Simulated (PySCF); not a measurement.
# CH₃F₃Si: core binding energies at several levels of theory

Aim: compute the core binding energies of CH₃F₃Si (`FC(F)(F)[SiH3]`) at several levels, and see how far they spread and what each costs.

Computed with PySCF 2.14.0, with density-fitted response routines of our own, on a single molecule in the gas phase. Atoms are numbered from 0 throughout.

## (1) The starting structure

8 atoms, charge 0, multiplicity 1; geometry from: GFN2-xTB. The atoms were then displaced at random by about 0.01 Å, so the start is not that level's minimum.

Bonds of the start (Å): F0–C1 1.36, C1–F2 1.34, C1–F3 1.35, C1–Si4 1.95, Si4–H5 1.46, Si4–H6 1.45, Si4–H7 1.46.

## (2) Optimising the geometry at PBE0-D3(BJ)/def2-SVP

Job settings and geometry (Å):

```
{"job": {"xc": "PBE0", "basis": "def2-SVP", "d3": "d3bj", "grid": 1, "shake": 0.01, "kind": "geom"}, "charge": 0, "multiplicity": 1}
F      1.551530    -0.235520    -1.105440
C      0.905510    -0.052670     0.074820
F      1.426490     1.056620     0.621660
F      1.341700    -1.077780     0.845550
Si    -1.029340     0.051310    -0.105340
H     -1.260300     1.219950    -0.954120
H     -1.396550    -1.215740    -0.698160
H     -1.483900     0.234700     1.268550
```

Launch:

```
OMP_NUM_THREADS=1 python probes_run.py task.json out
```

One launch serves the whole session: the jobs run in the order shown.

The program printed:

```text
step   0  E = -628.11888323  max force = 0.026296
step   1  E = -628.12141099  max force = 0.014705
step   2  E = -628.12225665  max force = 0.004761
step   3  E = -628.12266416  max force = 0.003762
step   4  E = -628.12279837  max force = 0.001929
step   5  E = -628.12280954  max force = 0.000689
step   6  E = -628.12281604  max force = 0.000549
step   7  E = -628.12282156  max force = 0.001105
step   8  E = -628.12283162  max force = 0.001907
step   9  E = -628.12284083  max force = 0.001727
step  10  E = -628.12284997  max force = 0.000665
step  11  E = -628.12285480  max force = 0.000253
optimisation converged
```

Wall time 16 s (1 thread of AMD EPYC 9R45, shared host); peak memory 0.38 GiB.

Step by step:

| step | energy from step 0 (eV) | largest force component (eV/Å) |
| --- | --- | --- |
| 0 | 0.0000 | 1.3522 |
| 1 | -0.0688 | 0.7562 |
| 2 | -0.0918 | 0.2448 |
| 3 | -0.1029 | 0.1934 |
| 4 | -0.1065 | 0.0992 |
| 5 | -0.1068 | 0.0354 |
| 6 | -0.1070 | 0.0282 |
| 7 | -0.1072 | 0.0568 |
| 8 | -0.1074 | 0.0981 |
| 9 | -0.1077 | 0.0888 |
| 10 | -0.1079 | 0.0342 |
| 11 | -0.1081 | 0.0130 |

Distances of close pairs at the start and the end, largest changes first:

| bond | before (Å) | after (Å) | change (Å) |
| --- | --- | --- | --- |
| Si4–H6 | 1.446 | 1.488 | +0.042 |
| Si4–H7 | 1.459 | 1.488 | +0.029 |
| Si4–H5 | 1.463 | 1.488 | +0.025 |
| F0–C1 | 1.358 | 1.341 | -0.016 |
| C1–Si4 | 1.946 | 1.932 | -0.014 |
| C1–F3 | 1.355 | 1.341 | -0.013 |
| C1–F2 | 1.342 | 1.341 | -0.001 |

The end geometry stands in the next job.

| at the end point | value |
| --- | --- |
| point group (found at 0.08 Å tolerance) | C3v |
| rotational constants (GHz, main isotopes) | 5.337, 2.941, 2.940 |
| dipole moment (D) | 1.94 |

## (3) Core holes by ΔSCF: SCAN, X2C

Job settings and geometry (Å):

```
{"job": {"kind": "xps"}, "charge": 0, "multiplicity": 1}
F      1.415657    -0.235402    -1.271938
C      0.948144    -0.126120    -0.019377
F      1.586456     0.903880     0.554095
F      1.311069    -1.236358     0.639985
Si    -0.967560     0.124068     0.006106
H     -1.267480     1.377603    -0.737399
H     -1.587033    -1.055895    -0.655486
H     -1.389816     0.226947     1.429282
```

With the program's defaults for keys left out, this is: delta-SCF UKS SCAN, pcX-2 on the ionised atom, pcseg-1 elsewhere, spin-free X2C.

The program printed:

```text
ground state, core basis on atom 0 (F), 120 functions
  cycle   1  E = -629.55020530  |g| = 7.97e-01
  cycle   2  E = -629.34129503  |g| = 1.42e+00
  cycle   3  E = -629.64689985  |g| = 4.99e-02
  cycle   4  E = -629.64708105  |g| = 4.43e-02
  cycle   5  E = -629.64736914  |g| = 8.11e-03
  cycle   6  E = -629.64737989  |g| = 2.49e-03
  cycle   7  E = -629.64737894  |g| = 8.22e-04
  cycle   8  E = -629.64737935  |g| = 6.59e-05
  E(ground) = -629.67112274 Eh
hole in F 1s of atom 0
  cycle   1  E = -603.25384915  |g| = 2.58e+00
  cycle   2  E = -603.00993171  |g| = 2.25e+00
  cycle   3  E = -604.01767932  |g| = 6.04e-01
  cycle   4  E = -604.07111031  |g| = 4.61e-01
  cycle   5  E = -604.13969489  |g| = 3.48e-02
  cycle   6  E = -604.14010226  |g| = 9.08e-03
  cycle   7  E = -604.14015208  |g| = 1.67e-03
  cycle   8  E = -604.14015315  |g| = 6.52e-04
  cycle   9  E = -604.14015368  |g| = 5.77e-04
  cycle  10  E = -604.14015298  |g| = 1.18e-04
  E(ion) = -604.17088854 Eh   <S^2> = 0.7573   hole on atom = 1.000   binding energy = 693.897 eV
ground state, core basis on atom 1 (C), 120 functions
  cycle   1  E = -629.61407559  |g| = 1.06e-01
  cycle   2  E = -629.61151369  |g| = 1.55e-01
  cycle   3  E = -629.61522068  |g| = 1.91e-02
  cycle   4  E = -629.61527189  |g| = 7.97e-03
  cycle   5  E = -629.61528099  |g| = 1.25e-03
  cycle   6  E = -629.61528293  |g| = 3.29e-04
  E(ground) = -629.63594234 Eh
hole in C 1s of atom 1
  cycle   1  E = -618.13257214  |g| = 1.50e+00
  cycle   2  E = -613.54430066  |g| = 3.27e+00
  cycle   3  E = -618.55102023  |g| = 4.80e-01
  cycle   4  E = -618.61769458  |g| = 4.20e-01
  cycle   5  E = -618.66865442  |g| = 1.05e-01
  cycle   6  E = -618.67233487  |g| = 9.72e-03
  cycle   7  E = -618.67236459  |g| = 9.37e-03
  cycle   8  E = -618.67239454  |g| = 4.19e-03
  cycle   9  E = -618.67240179  |g| = 1.33e-03
  cycle  10  E = -618.67240331  |g| = 4.17e-04
  E(ion) = -618.69615270 Eh   <S^2> = 0.7712   hole on atom = 1.000   binding energy = 297.687 eV
ground state, core basis on atom 4 (Si), 131 functions
  cycle   1  E = -629.69527854  |g| = 2.87e-01
  cycle   2  E = -629.69536719  |g| = 3.39e-02
  cycle   3  E = -629.69535561  |g| = 2.76e-02
  cycle   4  E = -629.69544144  |g| = 8.87e-03
  cycle   5  E = -629.69545341  |g| = 1.45e-03
  cycle   6  E = -629.69545192  |g| = 2.14e-04
  E(ground) = -629.67552824 Eh
hole in Si 1s of atom 4
  cycle   1  E = -560.74128355  |g| = 4.35e+00
  cycle   2  E = -561.02989671  |g| = 2.04e+00
  cycle   3  E = -561.57432023  |g| = 6.82e-01
  cycle   4  E = -561.75440767  |g| = 3.28e-01
  cycle   5  E = -561.78609634  |g| = 9.76e-02
  cycle   6  E = -561.78964730  |g| = 2.49e-02
  cycle   7  E = -561.78987423  |g| = 1.08e-02
  cycle   8  E = -561.78993241  |g| = 1.97e-03
  cycle   9  E = -561.78993468  |g| = 4.21e-04
  E(ion) = -561.77982297 Eh   <S^2> = 0.7525   hole on atom = 1.000   binding energy = 1847.536 eV
hole in Si 2p of atom 4
  cycle   1  E = -625.39850665  |g| = 1.23e+00
  cycle   2  E = -625.37038396  |g| = 1.01e+00
  cycle   3  E = -625.68023755  |g| = 2.84e-01
  cycle   4  E = -625.70749241  |g| = 1.09e-01
  cycle   5  E = -625.71059096  |g| = 3.37e-02
  cycle   6  E = -625.71111744  |g| = 9.48e-03
  cycle   7  E = -625.71115772  |g| = 2.28e-03
  cycle   8  E = -625.71116177  |g| = 4.48e-04
  E(ion) = -625.70467446 Eh   <S^2> = 0.7526   hole on atom = 1.002   binding energy = 108.052 eV
  2p3/2 = 107.829 eV   2p1/2 = 108.452 eV
```

Wall time 6.9 s (1 thread of AMD EPYC 9R45, shared host); peak memory 0.44 GiB.

The holes in one table. −ε is the ground-state orbital energy:

| hole | stands for | environment | ΔSCF (eV; 2p as the shell's mean) | −ε (eV) | ⟨S²⟩ |
| --- | --- | --- | --- | --- | --- |
| F1s on F0 | F0, F2, F3 | fluorine of a CF3 group | 693.90 | 667.8 | 0.757 |
| C1s on C1 | C1 | CF3 carbon | 297.69 | 280.1 | 0.771 |
| Si1s on Si4 | Si4 | silicon bonded to C, 3 H | 1847.54 | 1794.1 | 0.753 |
| Si2p on Si4 | Si4 | silicon bonded to C, 3 H | 108.04 | 97.0 | 0.753 |

Each hole run stands for the others of its class of like atoms.

With the spin-orbit splitting: Si4 2p3/2 107.83, 2p1/2 108.45 eV. The table gives each 2p level as the mean over the whole 2p shell (two parts 2p3/2, one part 2p1/2), which differs a little from the single hole in the log.

## (4) Core holes by ΔSCF: B3LYP, X2C

Same as in step 3 but for these lines:

```diff
@@ -1,2 +1,2 @@
-{"job": {"kind": "xps"}, "charge": 0, "multiplicity": 1}
+{"job": {"kind": "xps", "xc": "B3LYP"}, "charge": 0, "multiplicity": 1}
 F      1.415657    -0.235402    -1.271938
```

With the program's defaults for keys left out, this is: delta-SCF UKS B3LYP, pcX-2 on the ionised atom, pcseg-1 elsewhere, spin-free X2C.

The program printed:

```text
ground state, core basis on atom 0 (F), 120 functions
  cycle   1  E = -629.64194589  |g| = 8.26e-01
  cycle   2  E = -629.47426390  |g| = 1.34e+00
  cycle   3  E = -629.75495412  |g| = 3.07e-02
  cycle   4  E = -629.75503223  |g| = 2.46e-02
  cycle   5  E = -629.75511232  |g| = 7.06e-03
  cycle   6  E = -629.75511927  |g| = 9.55e-04
  cycle   7  E = -629.75511975  |g| = 2.37e-04
  E(ground) = -629.75470338 Eh
hole in F 1s of atom 0
  cycle   1  E = -603.37394257  |g| = 2.60e+00
  cycle   2  E = -603.28959955  |g| = 2.18e+00
  cycle   3  E = -604.20539371  |g| = 4.50e-01
  cycle   4  E = -604.22691179  |g| = 3.52e-01
  cycle   5  E = -604.26651294  |g| = 2.03e-02
  cycle   6  E = -604.26664969  |g| = 4.74e-03
  cycle   7  E = -604.26666225  |g| = 1.01e-03
  cycle   8  E = -604.26666179  |g| = 3.75e-04
  E(ion) = -604.26643741 Eh   <S^2> = 0.7550   hole on atom = 1.000   binding energy = 693.571 eV
ground state, core basis on atom 1 (C), 120 functions
  cycle   1  E = -629.71520639  |g| = 8.44e-02
  cycle   2  E = -629.71400054  |g| = 1.14e-01
  cycle   3  E = -629.71608116  |g| = 9.06e-03
  cycle   4  E = -629.71609037  |g| = 3.39e-03
  cycle   5  E = -629.71609304  |g| = 5.02e-04
  cycle   6  E = -629.71609381  |g| = 1.11e-04
  E(ground) = -629.71578426 Eh
hole in C 1s of atom 1
  cycle   1  E = -618.23906112  |g| = 1.50e+00
  cycle   2  E = -616.44029175  |g| = 2.56e+00
  cycle   3  E = -618.73302704  |g| = 3.06e-01
  cycle   4  E = -618.77118129  |g| = 1.04e-01
  cycle   5  E = -618.77426057  |g| = 4.36e-02
  cycle   6  E = -618.77490414  |g| = 4.66e-03
  cycle   7  E = -618.77492190  |g| = 1.46e-03
  cycle   8  E = -618.77492520  |g| = 7.62e-04
  cycle   9  E = -618.77492501  |g| = 7.01e-04
  cycle  10  E = -618.77492621  |g| = 1.10e-04
  E(ion) = -618.77461899 Eh   <S^2> = 0.7617   hole on atom = 1.000   binding energy = 297.724 eV
ground state, core basis on atom 4 (Si), 131 functions
  cycle   1  E = -629.77001155  |g| = 1.64e-01
  cycle   2  E = -629.77010836  |g| = 3.64e-02
  cycle   3  E = -629.77016669  |g| = 2.17e-02
  cycle   4  E = -629.77023859  |g| = 5.45e-03
  cycle   5  E = -629.77024241  |g| = 9.30e-04
  cycle   6  E = -629.77024298  |g| = 9.98e-05
  E(ground) = -629.76993087 Eh
hole in Si 1s of atom 4
  cycle   1  E = -560.85490286  |g| = 4.39e+00
  cycle   2  E = -561.29095733  |g| = 1.95e+00
  cycle   3  E = -561.80182779  |g| = 5.28e-01
  cycle   4  E = -561.90160016  |g| = 2.40e-01
  cycle   5  E = -561.92065625  |g| = 6.74e-02
  cycle   6  E = -561.92234550  |g| = 1.15e-02
  cycle   7  E = -561.92240065  |g| = 3.45e-03
  cycle   8  E = -561.92240618  |g| = 2.64e-04
  E(ion) = -561.92211389 Eh   <S^2> = 0.7519   hole on atom = 1.000   binding energy = 1846.233 eV
hole in Si 2p of atom 4
  cycle   1  E = -625.48189183  |g| = 1.22e+00
  cycle   2  E = -625.54634332  |g| = 9.26e-01
  cycle   3  E = -625.78656456  |g| = 1.78e-01
  cycle   4  E = -625.79660726  |g| = 8.50e-02
  cycle   5  E = -625.79859467  |g| = 2.24e-02
  cycle   6  E = -625.79882125  |g| = 4.38e-03
  cycle   7  E = -625.79882980  |g| = 6.11e-04
  cycle   8  E = -625.79883163  |g| = 2.15e-04
  E(ion) = -625.79854055 Eh   <S^2> = 0.7527   hole on atom = 1.002   binding energy = 108.067 eV
  2p3/2 = 107.843 eV   2p1/2 = 108.461 eV
```

Wall time 9.3 s (1 thread of AMD EPYC 9R45, shared host); peak memory 0.47 GiB.

The holes in one table. −ε is the ground-state orbital energy:

| hole | stands for | environment | ΔSCF (eV; 2p as the shell's mean) | −ε (eV) | ⟨S²⟩ |
| --- | --- | --- | --- | --- | --- |
| F1s on F0 | F0, F2, F3 | fluorine of a CF3 group | 693.57 | 673.2 | 0.755 |
| C1s on C1 | C1 | CF3 carbon | 297.72 | 283.4 | 0.762 |
| Si1s on Si4 | Si4 | silicon bonded to C, 3 H | 1846.23 | 1803.6 | 0.752 |
| Si2p on Si4 | Si4 | silicon bonded to C, 3 H | 108.05 | 99.6 | 0.753 |

Each hole run stands for the others of its class of like atoms.

With the spin-orbit splitting: Si4 2p3/2 107.84, 2p1/2 108.46 eV. The table gives each 2p level as the mean over the whole 2p shell (two parts 2p3/2, one part 2p1/2), which differs a little from the single hole in the log.

## (5) Core-electron binding energies: PBE0, X2C

Same as in step 4 but for these lines:

```diff
@@ -1,2 +1,2 @@
-{"job": {"kind": "xps", "xc": "B3LYP"}, "charge": 0, "multiplicity": 1}
+{"job": {"kind": "xps", "xc": "PBE0"}, "charge": 0, "multiplicity": 1}
 F      1.415657    -0.235402    -1.271938
```

Method: delta-SCF UKS PBE0, pcX-2 on the ionised atom, pcseg-1 elsewhere, spin-free X2C.

The program printed:

```text
ground state, core basis on atom 0 (F), 120 functions
  cycle   1  E = -629.16869659  |g| = 7.86e-01
  cycle   2  E = -629.05010558  |g| = 1.19e+00
  cycle   3  E = -629.27426916  |g| = 2.95e-02
  cycle   4  E = -629.27436339  |g| = 1.90e-02
  cycle   5  E = -629.27441136  |g| = 6.58e-03
  cycle   6  E = -629.27441841  |g| = 1.20e-03
  cycle   7  E = -629.27441761  |g| = 2.25e-04
  E(ground) = -629.27401259 Eh
hole in F 1s of atom 0
  cycle   1  E = -602.91115179  |g| = 2.60e+00
  cycle   2  E = -602.93658486  |g| = 2.07e+00
  cycle   3  E = -603.75849014  |g| = 4.03e-01
  cycle   4  E = -603.77799277  |g| = 3.00e-01
  cycle   5  E = -603.80694124  |g| = 1.79e-02
  cycle   6  E = -603.80705000  |g| = 4.34e-03
  cycle   7  E = -603.80705931  |g| = 1.03e-03
  cycle   8  E = -603.80705972  |g| = 3.53e-04
  E(ion) = -603.80683039 Eh   <S^2> = 0.7557   hole on atom = 1.000   binding energy = 692.997 eV
ground state, core basis on atom 1 (C), 120 functions
  cycle   1  E = -629.23519516  |g| = 1.02e-01
  cycle   2  E = -629.23395363  |g| = 1.22e-01
  cycle   3  E = -629.23630482  |g| = 1.39e-02
  cycle   4  E = -629.23633483  |g| = 3.19e-03
  cycle   5  E = -629.23633701  |g| = 3.25e-04
  E(ground) = -629.23600779 Eh
hole in C 1s of atom 1
  cycle   1  E = -617.78023682  |g| = 1.50e+00
  cycle   2  E = -616.65467144  |g| = 2.22e+00
  cycle   3  E = -618.26744600  |g| = 3.64e-01
  cycle   4  E = -618.30763288  |g| = 1.54e-01
  cycle   5  E = -618.31458390  |g| = 3.01e-02
  cycle   6  E = -618.31496793  |g| = 3.77e-03
  cycle   7  E = -618.31498453  |g| = 1.54e-03
  cycle   8  E = -618.31498847  |g| = 1.09e-03
  cycle   9  E = -618.31498882  |g| = 4.88e-04
  E(ion) = -618.31464688 Eh   <S^2> = 0.7660   hole on atom = 1.000   binding energy = 297.185 eV
ground state, core basis on atom 4 (Si), 131 functions
  cycle   1  E = -629.28805101  |g| = 2.08e-01
  cycle   2  E = -629.28812267  |g| = 2.86e-02
  cycle   3  E = -629.28814701  |g| = 2.17e-02
  cycle   4  E = -629.28823327  |g| = 4.25e-03
  cycle   5  E = -629.28823562  |g| = 7.00e-04
  cycle   6  E = -629.28823404  |g| = 6.33e-05
  E(ground) = -629.28785303 Eh
hole in Si 1s of atom 4
  cycle   1  E = -560.40512827  |g| = 4.38e+00
  cycle   2  E = -560.94425851  |g| = 1.82e+00
  cycle   3  E = -561.38632872  |g| = 4.52e-01
  cycle   4  E = -561.45820824  |g| = 2.00e-01
  cycle   5  E = -561.47162301  |g| = 5.29e-02
  cycle   6  E = -561.47265992  |g| = 8.63e-03
  cycle   7  E = -561.47269186  |g| = 2.44e-03
  cycle   8  E = -561.47269540  |g| = 2.74e-04
  E(ion) = -561.47234140 Eh   <S^2> = 0.7520   hole on atom = 1.000   binding energy = 1845.354 eV
hole in Si 2p of atom 4
  cycle   1  E = -625.01374459  |g| = 1.22e+00
  cycle   2  E = -625.12194837  |g| = 8.49e-01
  cycle   3  E = -625.32074519  |g| = 1.56e-01
  cycle   4  E = -625.32829277  |g| = 7.39e-02
  cycle   5  E = -625.32983127  |g| = 1.85e-02
  cycle   6  E = -625.32998540  |g| = 3.47e-03
  cycle   7  E = -625.32999276  |g| = 7.00e-04
  cycle   8  E = -625.32999349  |g| = 2.45e-04
  E(ion) = -625.32963949 Eh   <S^2> = 0.7533   hole on atom = 1.002   binding energy = 107.708 eV
  2p3/2 = 107.485 eV   2p1/2 = 108.101 eV
```

Run time: 8.9 s. Hardware: 1 thread of AMD EPYC 9R45, shared host; peak memory 0.47 GiB.

The holes in one table. −ε is the ground-state orbital energy:

| hole | stands for | environment | ΔSCF (eV; 2p as the shell's mean) | −ε (eV) | ⟨S²⟩ |
| --- | --- | --- | --- | --- | --- |
| F1s on F0 | F0, F2, F3 | fluorine of a CF3 group | 693.00 | 675.6 | 0.756 |
| C1s on C1 | C1 | CF3 carbon | 297.19 | 284.8 | 0.766 |
| Si1s on Si4 | Si4 | silicon bonded to C, 3 H | 1845.35 | 1807.4 | 0.752 |
| Si2p on Si4 | Si4 | silicon bonded to C, 3 H | 107.69 | 100.3 | 0.753 |

Each hole run stands for the others of its class of like atoms.

With the spin-orbit splitting: Si4 2p3/2 107.49, 2p1/2 108.10 eV. The table gives each 2p level as the mean over the whole 2p shell (two parts 2p3/2, one part 2p1/2), which differs a little from the single hole in the log.

## (6) X-ray photoelectron lines: PBE, X2C

Same as in step 5 but for these lines:

```diff
@@ -1,2 +1,2 @@
-{"job": {"kind": "xps", "xc": "PBE0"}, "charge": 0, "multiplicity": 1}
+{"job": {"kind": "xps", "xc": "PBE"}, "charge": 0, "multiplicity": 1}
 F      1.415657    -0.235402    -1.271938
```

Method: delta-SCF UKS PBE, pcX-2 on the ionised atom, pcseg-1 elsewhere, spin-free X2C.

The program printed:

```text
ground state, core basis on atom 0 (F), 120 functions
  cycle   1  E = -629.16056959  |g| = 7.64e-01
  cycle   2  E = -628.88846661  |g| = 1.53e+00
  cycle   3  E = -629.25367689  |g| = 4.92e-02
  cycle   4  E = -629.25381658  |g| = 4.85e-02
  cycle   5  E = -629.25416649  |g| = 8.70e-03
  cycle   6  E = -629.25417914  |g| = 2.33e-03
  cycle   7  E = -629.25418079  |g| = 2.89e-04
  E(ground) = -629.25362639 Eh
hole in F 1s of atom 0
  cycle   1  E = -602.89950205  |g| = 2.61e+00
  cycle   2  E = -602.36270567  |g| = 2.52e+00
  cycle   3  E = -603.61813756  |g| = 7.19e-01
  cycle   4  E = -603.68379756  |g| = 5.95e-01
  cycle   5  E = -603.79894666  |g| = 4.56e-02
  cycle   6  E = -603.79971759  |g| = 1.53e-02
  cycle   7  E = -603.79986730  |g| = 3.19e-03
  cycle   8  E = -603.79987203  |g| = 8.81e-04
  cycle   9  E = -603.79987261  |g| = 3.76e-04
  E(ion) = -603.79956484 Eh   <S^2> = 0.7546   hole on atom = 1.000   binding energy = 692.640 eV
ground state, core basis on atom 1 (C), 120 functions
  cycle   1  E = -629.21423695  |g| = 1.11e-01
  cycle   2  E = -629.21095710  |g| = 1.65e-01
  cycle   3  E = -629.21530382  |g| = 2.70e-02
  cycle   4  E = -629.21540960  |g| = 9.10e-03
  cycle   5  E = -629.21542557  |g| = 8.82e-04
  cycle   6  E = -629.21542591  |g| = 1.88e-04
  E(ground) = -629.21499006 Eh
hole in C 1s of atom 1
  cycle   1  E = -617.78389373  |g| = 1.52e+00
  cycle   2  E = -611.64046739  |g| = 3.50e+00
  cycle   3  E = -618.09835081  |g| = 6.49e-01
  cycle   4  E = -618.23211173  |g| = 5.36e-01
  cycle   5  E = -618.31337416  |g| = 1.53e-01
  cycle   6  E = -618.32170241  |g| = 1.14e-02
  cycle   7  E = -618.32177004  |g| = 6.24e-03
  cycle   8  E = -618.32178527  |g| = 4.28e-03
  cycle   9  E = -618.32179107  |g| = 1.06e-03
  cycle  10  E = -618.32179217  |g| = 1.21e-04
  E(ion) = -618.32134404 Eh   <S^2> = 0.7624   hole on atom = 1.000   binding energy = 296.431 eV
ground state, core basis on atom 4 (Si), 131 functions
  cycle   1  E = -629.26919683  |g| = 2.67e-01
  cycle   2  E = -629.26916836  |g| = 4.65e-02
  cycle   3  E = -629.26900442  |g| = 4.83e-02
  cycle   4  E = -629.26942489  |g| = 1.29e-02
  cycle   5  E = -629.26945330  |g| = 2.20e-03
  cycle   6  E = -629.26945341  |g| = 2.52e-04
  E(ground) = -629.26896860 Eh
hole in Si 1s of atom 4
  cycle   1  E = -560.42262149  |g| = 4.41e+00
  cycle   2  E = -560.48513083  |g| = 2.28e+00
  cycle   3  E = -561.14818546  |g| = 8.58e-01
  cycle   4  E = -561.43632675  |g| = 4.25e-01
  cycle   5  E = -561.48982398  |g| = 1.51e-01
  cycle   6  E = -561.49914789  |g| = 2.92e-02
  cycle   7  E = -561.49949557  |g| = 1.04e-02
  cycle   8  E = -561.49955556  |g| = 8.08e-04
  cycle   9  E = -561.49955443  |g| = 3.53e-04
  E(ion) = -561.49910657 Eh   <S^2> = 0.7515   hole on atom = 1.000   binding energy = 1844.112 eV
hole in Si 2p of atom 4
  cycle   1  E = -625.00717014  |g| = 1.23e+00
  cycle   2  E = -624.86148668  |g| = 1.17e+00
  cycle   3  E = -625.28019925  |g| = 3.39e-01
  cycle   4  E = -625.32151341  |g| = 1.28e-01
  cycle   5  E = -625.32540240  |g| = 4.99e-02
  cycle   6  E = -625.32659400  |g| = 1.17e-02
  cycle   7  E = -625.32666351  |g| = 1.10e-03
  cycle   8  E = -625.32666380  |g| = 3.73e-04
  E(ion) = -625.32621454 Eh   <S^2> = 0.7521   hole on atom = 1.002   binding energy = 107.288 eV
  2p3/2 = 107.060 eV   2p1/2 = 107.683 eV
```

Run time: 4.8 s. Hardware: 1 thread of AMD EPYC 9R45, shared host; peak memory 0.47 GiB.

Binding energies by hole, beside the orbital energy of the ground state; the difference holds orbital relaxation and, for a density functional, its self-interaction error:

| hole | stands for | environment | ΔSCF (eV; 2p as the shell's mean) | −ε (eV) | ⟨S²⟩ |
| --- | --- | --- | --- | --- | --- |
| F1s on F0 | F0, F2, F3 | fluorine of a CF3 group | 692.64 | 661.5 | 0.755 |
| C1s on C1 | C1 | CF3 carbon | 296.43 | 275.2 | 0.762 |
| Si1s on Si4 | Si4 | silicon bonded to C, 3 H | 1844.11 | 1784.1 | 0.752 |
| Si2p on Si4 | Si4 | silicon bonded to C, 3 H | 107.27 | 94.7 | 0.752 |

Each hole run stands for the others of its class of like atoms.

With the spin-orbit splitting: Si4 2p3/2 107.06, 2p1/2 107.68 eV. The table gives each 2p level as the mean over the whole 2p shell (two parts 2p3/2, one part 2p1/2), which differs a little from the single hole in the log.

(Continued in part 2 of 2.)
